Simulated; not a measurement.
# H4SiTe: atomisation energy

Aim: an atomisation energy, for H4SiTe, run from a script.

Program: an electronic-structure code through its Python package. Level of theory: CAM-B3LYP/def2-SVP. These are calculated values, not measurements.

### Step 1. Starting point

Bond lengths: Si1–Te2 2.489 Å, Si1–H3 1.392 Å, Si1–H4 1.442 Å, Si1–H5 1.496 Å, Te2–H6 1.740 Å. Angles: Si1–Te2–H6 89.2°, Te2–Si1–H3 112.5°, Te2–Si1–H4 108.2°, Te2–Si1–H5 109.3°, H3–Si1–H4 109.3°, H3–Si1–H5 111.9°, H4–Si1–H5 105.4°.

The script holds or builds the structure itself.

### Step 2. Script

File tae_h4site.py:

```python
from collections import Counter

import dft

config = {
    "basis_set": "def2-SVP",
    "functional": "cam_b3lyp",
}


def energy_of(molecule, charge=0, unpaired=0):
    calc = molecule.calculation().basis(gaussian=config["basis_set"]).functional(config["functional"])
    if charge:
        calc = calc.charge(charge)
    if unpaired:
        calc = calc.spin("collinear", total=unpaired)
    return calc.run().report["free_energy_ev"]

geometry = (
    dft.Crystal.molecule()
    .atom("Si", (-0.2983, -0.3029, -0.4887))
    .atom("Te", (-0.1336, 0.7993, 1.7368))
    .atom("H", (0.3293, -1.5448, -0.5161))
    .atom("H", (-1.6946, -0.4687, -0.8064))
    .atom("H", (0.242, 0.6183, -1.5368))
    .atom("H", (1.5972, 0.8348, 1.565))
)

unpaired = {"Si": 2, "Te": 2, "H": 1}
counts = Counter(site.symbol for site in geometry.cartesian_sites)
atom_energy = {s: energy_of(dft.Crystal.molecule().atom(s, (0, 0, 0)), 0, unpaired[s]) for s in counts}
whole = energy_of(geometry, 0, 0)
for s, e in atom_energy.items():
    print(f"{s:2s} x{counts[s]}  {e:14.5f} eV")
print(f"H4SiTe: {whole:.5f} eV")
split = sum(counts[s] * e for s, e in atom_energy.items()) - whole
print(f"atomisation energy (no zero-point term): {96.485332 * split:.1f} kJ/mol, {split / sum(counts.values()):.3f} eV an atom")
```

### Step 3. The calls as engine input

The package turns the script's settings into the engine's input (first run):

```yaml
crystal:
  periodic: [false, false, false]
  atoms:
    - { symbol: Si, position_ang: [0.0, 0.0, 0.0] }
basis:
  gaussian:
    orbitals: def2-SVP
hamiltonian:
  xc: cam_b3lyp
magnetization:
  spin_polarized: true
  initial_magnetization: 2.0
```

### Step 4. Launch

Launch:

```
$ python tae_h4site.py
```

Standard output:

```text
Si x1     -7871.66477 eV
Te x1     -7291.91786 eV
H  x4       -13.54842 eV
H4SiTe: -15233.18991 eV
atomisation energy (no zero-point term): 1487.2 kJ/mol, 2.569 eV an atom
```

It took 3.1 s on 1 thread of Arm Neoverse V2, shared host; peak memory 0.19 GiB.

### Step 5. Inputs of later runs

The engine's inputs for the other runs:

Run 2, against run 1:

```diff
@@ -4 +4 @@
-    - { symbol: Si, position_ang: [0.0, 0.0, 0.0] }
+    - { symbol: Te, position_ang: [0.0, 0.0, 0.0] }
```

Run 3, against run 1:

```diff
@@ -4 +4 @@
-    - { symbol: Si, position_ang: [0.0, 0.0, 0.0] }
+    - { symbol: H, position_ang: [0.0, 0.0, 0.0] }
@@ -12 +12 @@
-  initial_magnetization: 2.0
+  initial_magnetization: 1.0
```

Run 4, against run 1:

```diff
@@ -4 +4,6 @@
-    - { symbol: Si, position_ang: [0.0, 0.0, 0.0] }
+    - { symbol: Si, position_ang: [-0.2983, -0.3029, -0.4887] }
+    - { symbol: Te, position_ang: [-0.1336, 0.7993, 1.7368] }
+    - { symbol: H, position_ang: [0.3293, -1.5448, -0.5161] }
+    - { symbol: H, position_ang: [-1.6946, -0.4687, -0.8064] }
+    - { symbol: H, position_ang: [0.242, 0.6183, -1.5368] }
+    - { symbol: H, position_ang: [1.5972, 0.8348, 1.565] }
@@ -10,3 +14,0 @@
-magnetization:
-  spin_polarized: true
-  initial_magnetization: 2.0
```

### Step 6. What each run gave

From the records of these 4 runs:

| run | system | unpaired or total moment | energy (eV) | <S²> | SCF cycles | CPU time (s) |
| --- | --- | --- | --- | --- | --- | --- |
| 1 | Si | 2 | -7871.6648 | 2.00 | 11 | 0.23 |
| 2 | Te | 2 | -7291.9179 | 2.00 | 13 | 0.48 |
| 3 | H | 1 | -13.5484 | 0.75 | 8 | 0.07 |
| 4 | H4SiTe | not set | -15233.1899 | 0.00 | 16 | 1.9 |

Totals carry meaning only in balanced differences at one level of theory.

### Step 7. Results

| quantity | value |
| --- | --- |
| atomisation energy, no zero point | 1487.2 kJ/mol |
| runs compared | 4 |

What this shows: Zero-point motion and spin-orbit terms of the atoms are left out, and both would lower it. 1487.2 kJ/mol from the electronic energies, without the zero-point term. What to keep in mind:
- The geometry is a force-field or estimated start, not a minimum of this method, and the basis set is short of its limit. All parts are taken at fixed geometry, without zero-point energy.
- def2 sets replace the cores of elements past krypton by effective core potentials.
- The spin-orbit lowering of heavy atoms is left out.
